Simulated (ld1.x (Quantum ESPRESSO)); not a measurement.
**A TM potential for I, from input to tests**

Do these settings give a usable potential? It is generated, then checked for transferability, scattering, ghosts and hardness.

The numbers are computed with ld1.x (Quantum ESPRESSO) 7.5 (PBE, scalar-relativistic, spin-unpolarised reference atom).

## (1) Settings

Typed settings, in words:

| Item | Value |
| --- | --- |
| element | iodine (I, Z = 53) |
| type | norm-conserving Troullier–Martins (Kleinman–Bylander form) |
| frozen core | [Kr] |
| valence charge | 17 |
| reference configuration | 4d10 5s2 5p5 |
| partial waves | 5p (bound): rc 2.05 bohr; 4d (bound): rc 1.25 bohr; 5s (bound): rc 1.80 bohr |
| local potential | the s channel |
| core correction | Bessel-smoothed model core inside 1.05 bohr |

An earlier all-electron run gives the scale for the radii.

All-electron outer shells of the reference configuration (PBE, scalar-relativistic, ld1.x):

```json
{"shell": "4s", "level (eV)": "-180.60", "outermost node (bohr)": "0.37", "outermost maximum (bohr)": "0.68"}
{"shell": "4p", "level (eV)": "-127.57", "outermost node (bohr)": "0.37", "outermost maximum (bohr)": "0.72"}
{"shell": "4d", "level (eV)": "-50.28", "outermost node (bohr)": "0.35", "outermost maximum (bohr)": "0.78"}
{"shell": "5s", "level (eV)": "-17.41", "outermost node (bohr)": "0.88", "outermost maximum (bohr)": "1.70"}
{"shell": "5p", "level (eV)": "-7.09", "outermost node (bohr)": "0.96", "outermost maximum (bohr)": "2.02"}
```

## (2) The generation run

I.in reads:

```
 &input
   title='I', zed=53., rel=1, dft='PBE', iswitch=3,
   config='[Kr] 4d10 5s2 5p5',
   nld=3, rlderiv=2.25, eminld=-6.0, emaxld=5.0, deld=0.02
 /
 &inputp
   pseudotype=2, tm=.true., lloc=0,
   nlcc=.true., new_core_ps=.true., rcore=1.05,
   file_pseudopw='I.UPF', file_wfcaegen='ae.wfc', file_wfcncgen='nc.wfc', file_beta='beta', file_chi='chi'
 /
3
5P  2  1   5.00   0.00  2.05  2.05  0.0
4D  3  2  10.00   0.00  1.25  1.25  0.0
5S  1  0   2.00   0.00  1.80  1.80  0.0
 &test
   configts(1)='4d10 5s2 5p5'
 /
```

Started as:

```bash
$ ld1.x < I.in > I.out
```

Output in I.out (without the banner and most projector matrices):

```text
     Program LD1 v.7.5
     --------------------------- All-electron run ----------------------------

     I
     scalar relativistic calculation

     atomic number is 53.00
     dft =PBE   lsd =0 sic =0 latt =0  beta=0.20 tr2=1.0E-14
     Exchange-correlation= PBE
                           (   1   4   3   4   0   0   0)
     mesh =1247 r(mesh) =  99.95380 a.u. xmin = -7.00 dx = 0.01250
     1 Ry =  13.60569312 eV, c = 137.03599908

     n l     nl                  e(Ry)          e(Ha)          e(eV)
     1 0     1S 1( 2.00)     -2424.3583     -1212.1792    -32985.0753
     2 0     2S 1( 2.00)      -374.5694      -187.2847     -5096.2757
     2 1     2P 1( 6.00)      -336.1798      -168.0899     -4573.9590
     3 0     3S 1( 2.00)       -75.5998       -37.7999     -1028.5883
     3 1     3P 1( 6.00)       -63.1611       -31.5805      -859.3504
     4 0     4S 1( 2.00)       -13.2735        -6.6367      -180.5947
     4 1     4P 1( 6.00)        -9.3762        -4.6881      -127.5694
     3 2     3D 1(10.00)       -44.5378       -22.2689      -605.9680
     4 2     4D 1(10.00)        -3.6954        -1.8477       -50.2791
     5 0     5S 1( 2.00)        -1.2794        -0.6397       -17.4072
     5 1     5P 1( 5.00)        -0.5208        -0.2604        -7.0858

     final scf error:  6.9E-15 reached in  24 iterations

     Etot =  -14232.800439 Ry,   -7116.400219 Ha, -193647.115053 eV

     Ekin =   14939.887313 Ry,    7469.943657 Ha,  203267.522078 eV
     Encl =  -34438.631382 Ry,  -17219.315691 Ha, -468561.450163 eV
     Eh   =    5627.968328 Ry,    2813.984164 Ha,   76572.409982 eV
     Exc  =    -362.024698 Ry,    -181.012349 Ha,   -4925.596949 eV

     normalization and overlap integrals

     s(1S/1S) =  1.000000  <r> =   0.0272  <r2> =    0.0010  r(max) =   0.0175
     s(2S/2S) =  1.000000  <r> =   0.1172  <r2> =    0.0162  r(max) =   0.0995
     s(2P/2P) =  1.000000  <r> =   0.1025  <r2> =    0.0128  r(max) =   0.0794
     s(3S/3S) =  1.000000  <r> =   0.3141  <r2> =    0.1127  r(max) =   0.2843
     s(3P/3P) =  1.000000  <r> =   0.3121  <r2> =    0.1130  r(max) =   0.2807
     s(4S/4S) =  1.000000  <r> =   0.7400  <r2> =    0.6185  r(max) =   0.6820
     s(4P/4P) =  1.000000  <r> =   0.7920  <r2> =    0.7147  r(max) =   0.7169
     s(3D/3D) =  1.000000  <r> =   0.2886  <r2> =    0.0986  r(max) =   0.2327
     s(4D/4D) =  1.000000  <r> =   0.9213  <r2> =    0.9944  r(max) =   0.7825
     s(5S/5S) =  1.000000  <r> =   1.9657  <r2> =    4.3827  r(max) =   1.6984
     s(5P/5P) =  1.000000  <r> =   2.4752  <r2> =    7.0926  r(max) =   2.0233

     ------------------------ End of All-electron run ------------------------

     --------------------- Generating NC pseudopotential ---------------------

      Generating local pot.: lloc=0, matching radius rcloc =   1.8000

      Computing core charge for nlcc:

       r > 1.06 : true rho core
      Core charge pseudized with two Bessel functions
      Integrated core pseudo-charge :  12.58

      Wfc   5P  rcut= 2.074  Using Troullier-Martins method

      Wfc   4D  rcut= 1.258  Using Troullier-Martins method

     ------------------- End of pseudopotential generation -------------------

     [... the all-electron block is printed once more ...]


     Computing logarithmic derivative in   2.25011
     Computing logarithmic derivative in   2.25011
     Computing the partial wave expansion
       no projector for channel:   0
     R is outside the sphere for l=    1 j= 0.00
     R is outside the sphere for l=    2 j= 0.00

     ---------------------- Testing the pseudopotential ----------------------

     I
     scalar relativistic calculation

     atomic number is 53.00   valence charge is 17.00
     dft =PBE   lsd =0 sic =0 latt =0  beta=0.20 tr2=1.0E-14
     mesh =1247 r(mesh) =  99.95380 xmin = -7.00 dx = 0.01250

     n l     nl             e AE (Ry)        e PS (Ry)    De AE-PS (Ry)
     3 2     4D   1(10.00)       -3.69545       -3.69548        0.00003
     1 0     5S   1( 2.00)       -1.27940       -1.27941        0.00001
     2 1     5P   1( 5.00)       -0.52079       -0.52080        0.00000

     eps = 3.1E-15  iter = 16

     Etot =  -14232.800439 Ry,   -7116.400219 Ha, -193647.115053 eV
     Etotps =  -251.320319 Ry,    -125.660159 Ha,   -3419.387136 eV

     Ekin =     142.861676 Ry,      71.430838 Ha,    1943.732129 eV
     Encl =    -329.314300 Ry,    -164.657150 Ha,   -4480.549307 eV
     Ehrt =     183.342915 Ry,      91.671457 Ha,    2494.507437 eV
     Ecxc =     -60.168168 Ry,     -30.084084 Ha,    -818.629630 eV
     (Ecc =     -29.788695 Ry,     -14.894347 Ha,    -405.295836 eV)
     Epseu=    -188.042442 Ry,     -94.021221 Ha,   -2558.447764 eV

     ---------------------- End of pseudopotential test ----------------------
```

Run time: 1.5 s. Hardware: 1 thread of Neoverse-V1, shared host. (Generation and the later configuration tests together.)

Partial waves on a coarse radial grid (AE all-electron, PS pseudo):

```tsv
r (bohr)	4d AE	4d PS
0.103	-0.3993	0.0138
0.205	-0.6074	0.0996
0.308	-0.2372	0.2911
0.410	0.2950	0.5573
0.513	0.7373	0.8321
0.615	1.0090	1.0380
0.718	1.1296	1.1417
0.820	1.1390	1.1467
0.923	1.0798	1.0837
1.025	0.9847	0.9858
1.128	0.8735	0.8736
1.230	0.7616	0.7616
1.332	0.6553	0.6553
1.435	0.5576	0.5576
1.538	0.4710	0.4710
1.640	0.3964	0.3964
1.743	0.3316	0.3316
1.845	0.2770	0.2770
1.948	0.2302	0.2302
2.050	0.1913	0.1913
2.153	0.1583	0.1583
2.255	0.1311	0.1311
2.358	0.1082	0.1082
2.460	0.0894	0.0894
2.562	0.0737	0.0737
2.665	0.0606	0.0606
```

## (3) Configuration tests

I.test.in reads:

```
 &input
   title='I', zed=53., rel=1, dft='PBE', iswitch=2,
   config='[Kr] 4d10 5s2 5p5'
 /
 &test
   file_pseudo='I.UPF', nconf=8,
   configts(1)='4d10 5s2 5p5',
   configts(2)='4d10 5s2 5p4',
   configts(3)='4d10 5s2 5p3',
   configts(4)='4d10 5s2 5p2',
   configts(5)='4d9 5s2 5p5',
   configts(6)='4d10 5s1 5p5',
   configts(7)='4d10 5s2 5p5.3',
   configts(8)='4d10 5s2 5p4.5'
 /
```

Started as:

```bash
$ ld1.x < I.test.in > I.test.out
```

I.test.out, the pseudopotential blocks, each with the warnings that came before it:

```text
     ---------------------- Testing the pseudopotential ----------------------

     I
     scalar relativistic calculation

     atomic number is 53.00   valence charge is 17.00
     dft =PBE   lsd =0 sic =0 latt =0  beta=0.20 tr2=1.0E-14
     mesh =1247 r(mesh) =  99.95380 xmin = -7.00 dx = 0.01250

     n l     nl             e AE (Ry)        e PS (Ry)    De AE-PS (Ry)
     3 2     4D   1(10.00)       -3.69545       -3.69548        0.00003
     1 0     5S   1( 2.00)       -1.27940       -1.27941        0.00001
     2 1     5P   1( 5.00)       -0.52079       -0.52080        0.00000

     eps = 6.9E-15  iter = 16

     Etot =  -14232.800439 Ry,   -7116.400219 Ha, -193647.115053 eV
     Etotps =  -251.320318 Ry,    -125.660159 Ha,   -3419.387124 eV

     Ekin =     142.861678 Ry,      71.430839 Ha,    1943.732146 eV
     Encl =    -329.314300 Ry,    -164.657150 Ha,   -4480.549301 eV
     Ehrt =     183.342915 Ry,      91.671457 Ha,    2494.507434 eV
     Ecxc =     -60.168168 Ry,     -30.084084 Ha,    -818.629630 eV
     (Ecc =     -29.788695 Ry,     -14.894347 Ha,    -405.295836 eV)
     Epseu=    -188.042443 Ry,     -94.021221 Ha,   -2558.447773 eV

     ---------------------- End of pseudopotential test ----------------------

     ---------------------- Testing the pseudopotential ----------------------

     I
     [...]
     n l     nl             e AE (Ry)        e PS (Ry)    De AE-PS (Ry)
     3 2     4D   1(10.00)       -4.39627       -4.39116       -0.00512  !
     1 0     5S   1( 2.00)       -1.92933       -1.92869       -0.00063
     2 1     5P   1( 4.00)       -1.12812       -1.12779       -0.00033

     eps = 9.5E-15  iter = 16

     Etot =  -14231.982320 Ry,   -7115.991160 Ha, -193635.983973 eV
     Etotps =  -250.502117 Ry,    -125.251059 Ha,   -3408.254936 eV
     dEtot_ae =       0.818119 Ry
     dEtot_ps =       0.818201 Ry,   Delta E=      -0.000082 Ry

     [...]
     ---------------------- End of pseudopotential test ----------------------

     ---------------------- Testing the pseudopotential ----------------------

     I
     [...]
     n l     nl             e AE (Ry)        e PS (Ry)    De AE-PS (Ry)
     3 2     4D   1(10.00)       -5.18798       -5.17512       -0.01286  !
     1 0     5S   1( 2.00)       -2.64620       -2.64465       -0.00155
     2 1     5P   1( 3.00)       -1.79929       -1.79844       -0.00086

     eps = 6.7E-15  iter = 14

     Etot =  -14230.523651 Ry,   -7115.261826 Ha, -193616.137782 eV
     Etotps =  -249.043637 Ry,    -124.521819 Ha,   -3388.411302 eV
     dEtot_ae =       2.276787 Ry
     dEtot_ps =       2.276681 Ry,   Delta E=       0.000107 Ry

     [...]
     ---------------------- End of pseudopotential test ----------------------

     BEWARE! Errors in PS-KS equations
     ---------------------- Testing the pseudopotential ----------------------

     I
     [...]
     n l     nl             e AE (Ry)        e PS (Ry)    De AE-PS (Ry)
     3 2     4D   1(10.00)       -6.05451       -6.03166       -0.02285  !
     1 0     5S   1( 2.00)       -3.41498       -3.41244       -0.00254
     2 1     5P   1( 2.00)       -2.52054       -2.51915       -0.00139

     eps = 8.7E-16  iter = 12

     Etot =  -14228.368071 Ry,   -7114.184035 Ha, -193586.809613 eV
     Etotps =  -246.888596 Ry,    -123.444298 Ha,   -3359.090469 eV
     dEtot_ae =       4.432368 Ry
     dEtot_ps =       4.431722 Ry,   Delta E=       0.000646 Ry

     [...]
     ---------------------- End of pseudopotential test ----------------------

     ---------------------- Testing the pseudopotential ----------------------

     I
     [...]
     n l     nl             e AE (Ry)        e PS (Ry)    De AE-PS (Ry)
     3 2     4D   1( 9.00)       -4.89422       -4.96543        0.07120  !
     1 0     5S   1( 2.00)       -2.08844       -2.08545       -0.00299
     2 1     5P   1( 5.00)       -1.23376       -1.22692       -0.00683  !

     eps = 3.7E-15  iter = 16

     Etot =  -14228.519390 Ry,   -7114.259695 Ha, -193588.868420 eV
     Etotps =  -247.001585 Ry,    -123.500793 Ha,   -3360.627770 eV
     dEtot_ae =       4.281049 Ry
     dEtot_ps =       4.318733 Ry,   Delta E=      -0.037684 Ry

     [...]
     ---------------------- End of pseudopotential test ----------------------

     ---------------------- Testing the pseudopotential ----------------------

     I
     [...]
     n l     nl             e AE (Ry)        e PS (Ry)    De AE-PS (Ry)
     3 2     4D   1(10.00)       -4.49403       -4.49203       -0.00200
     1 0     5S   1( 1.00)       -1.98438       -1.98389       -0.00048
     2 1     5P   1( 5.00)       -1.17158       -1.17091       -0.00067

     eps = 7.2E-15  iter = 12

     Etot =  -14231.175313 Ry,   -7115.587657 Ha, -193625.004094 eV
     Etotps =  -249.695129 Ry,    -124.847564 Ha,   -3397.275296 eV
     dEtot_ae =       1.625126 Ry
     dEtot_ps =       1.625189 Ry,   Delta E=      -0.000064 Ry

     [...]
     ---------------------- End of pseudopotential test ----------------------

     ---------------------- Testing the pseudopotential ----------------------

     I
     [...]
     n l     nl             e AE (Ry)        e PS (Ry)    De AE-PS (Ry)
     3 2     4D   1(10.00)       -3.50690       -3.50794        0.00104
     1 0     5S   1( 2.00)       -1.10122       -1.10135        0.00013
     2 1     5P   1( 5.30)       -0.35438       -0.35443        0.00005

     eps = 4.8E-15  iter = 16

     Etot =  -14232.931472 Ry,   -7116.465736 Ha, -193648.897846 eV
     Etotps =  -251.451394 Ry,    -125.725697 Ha,   -3421.170497 eV
     dEtot_ae =      -0.131033 Ry
     dEtot_ps =      -0.131075 Ry,   Delta E=       0.000043 Ry

     [...]
     ---------------------- End of pseudopotential test ----------------------

     ---------------------- Testing the pseudopotential ----------------------

     I
     [...]
     n l     nl             e AE (Ry)        e PS (Ry)    De AE-PS (Ry)
     3 2     4D   1(10.00)       -4.03310       -4.03089       -0.00220
     1 0     5S   1( 2.00)       -1.59469       -1.59442       -0.00027
     2 1     5P   1( 4.50)       -0.81530       -0.81516       -0.00013

     eps = 2.5E-15  iter = 16

     Etot =  -14232.467336 Ry,   -7116.233668 Ha, -193642.582957 eV
     Etotps =  -250.987154 Ry,    -125.493577 Ha,   -3414.854197 eV
     dEtot_ae =       0.333103 Ry
     dEtot_ps =       0.333164 Ry,   Delta E=      -0.000061 Ry

     [...]
     ---------------------- End of pseudopotential test ----------------------
```

1 test gave no usable energy difference (4d10 5s2 5p2).

Energies count from the reference configuration 4d10 5s2 5p5; the error is all-electron less pseudo.

```csv
valence configuration,charge,ΔE all-electron (eV),error AE − PS (meV)
4d10 5s2 5p4,+1,11.131,-1.1
4d10 5s2 5p3,+2,30.977,+1.5
4d9 5s2 5p5,+1,58.247,-513
4d10 5s1 5p5,+1,22.111,-0.9
4d10 5s2 5p5.3,-0.3,-1.783,+0.6
4d10 5s2 5p4.5,+0.5,4.532,-0.8
```

## (4) Does it scatter like the atom?

Taken from the files of the generation run. The phase is arctan(r·u′/u) with u = r·R, unwrapped, with energies in Ry. A pole is an energy at which the radial function vanishes at the test radius. The pseudo phase is shifted by a multiple of π to meet the all-electron one at the reference energy. Levels narrower than the energy grid can be missing from the poles. The last column is the largest difference on the grid between −1 and +1 Ry.

| channel | radius (bohr) | reference (Ry) | poles AE | poles PS | window around the reference with phases within 0.05 rad (Ry) | largest difference near zero (rad) |
| --- | --- | --- | --- | --- | --- | --- |
| s | 2.25 | -1.28 | 0.55 | 0.51 | below 3.2 | 0.006 |
| p | 2.25 | -0.52 | 2.19 | 2.10 | below 4.8 | 0.004 |
| d | 2.25 | -3.70 | -3.62 | -3.62 | below -0.2 | 0.235 |

Phases (rad) along the scan:

```tsv
E (Ry)	d AE	d PS	p AE	p PS
-6.00	1.379	1.379	1.366	1.364
-5.48	1.367	1.368	1.353	1.351
-4.96	1.350	1.351	1.338	1.336
-4.44	1.320	1.322	1.319	1.317
-3.92	1.170	1.174	1.294	1.292
-3.40	-1.721	-1.719	1.262	1.260
-2.88	-1.789	-1.785	1.216	1.214
-2.36	-1.825	-1.819	1.146	1.143
-1.84	-1.860	-1.851	1.025	1.022
-1.32	-1.904	-1.890	0.774	0.771
-0.80	-1.965	-1.940	0.149	0.148
-0.28	-2.057	-2.011	-0.749	-0.750
0.24	-2.220	-2.123	-1.185	-1.187
0.76	-2.553	-2.318	-1.370	-1.374
1.28	-3.242	-2.702	-1.470	-1.476
1.80	-3.946	-3.361	-1.534	-1.541
2.32	-4.294	-3.942	-1.581	-1.591
2.84	-4.462	-4.248	-1.620	-1.633
3.36	-4.559	-4.409	-1.656	-1.673
3.88	-4.623	-4.505	-1.691	-1.715
4.40	-4.669	-4.568	-1.729	-1.765
4.92	-4.706	-4.614	-1.775	-1.832
```

## (5) Plane-wave convergence, by spherical Bessel functions

This step uses the generator's waves and projectors in a separate script. Basis: spherical Bessel functions vanishing at 20 bohr, q² up to the cutoff; potential fixed at the reference.

All-electron valence levels (Ry): 5p -0.5208, 4d -3.6955, 5s -1.2794. The lowest levels of each channel (Ry) by cutoff; the last column sums, over occupied levels, occupation times the distance from the level at 400 Ry. A positive value at high cutoff is not a bound level.

```tsv
cutoff (Ry)	p #1	d #1	s #1	f #1	Σ f·Δε (mRy)
8	-0.4923	0.0101	-1.1975	0.1154	37362.1
21	-0.5200	-0.3694	-1.2676	0.1154	33288.5
45	-0.5208	-2.7177	-1.2790	0.1154	9778.8
80	-0.5208	-3.6514	-1.2794	0.1154	440.5
120	-0.5208	-3.6950	-1.2794	0.1154	4.4
140	-0.5208	-3.6951	-1.2794	0.1154	3.6
200	-0.5208	-3.6954	-1.2794	0.1154	0.4
260	-0.5208	-3.6955	-1.2794	0.1154	0.0
400	-0.5208	-3.6955	-1.2794	0.1154	0.0
```

The sum stays within 10 mRy from 120 Ry and within 1 mRy from 200 Ry. The sum leaves out empty levels, which can need more. Ghost test: no level below the all-electron spectrum of its channel (p, d, s, f tested).

## (6) Results

| quantity | value |
| --- | --- |
| cutoffs for 10 and 1 mRy, occupied levels | 120 Ry and 200 Ry |
| bound ghosts | none found |
| largest test error (AE − PS) | -513 meV, for 4d9 5s2 5p5 (1 test unsolved) |
| largest phase difference near zero energy, channels read | 0.235 rad |

By total energies transferability is poor: the largest error is 513 meV on 58.2 eV, for 4d9 5s2 5p5. That test lies far up in energy; among those under 40 eV, nearer to bonding, the largest error is 1.5 meV. Of the tests 1 gave no usable energy difference, which is a warning in itself. By its cutoff, 120 Ry for the looser tolerance, it is hard. The slowest occupied level is 4d: taken alone it needs 120 Ry to come within 1 mRy, against 40 Ry for 5s. No bound ghost shows below the valence levels. Near zero energy the largest phase difference among the channels read is 0.23 rad, in the d channel. These are tests on the free atom; a crystal test is still owed.
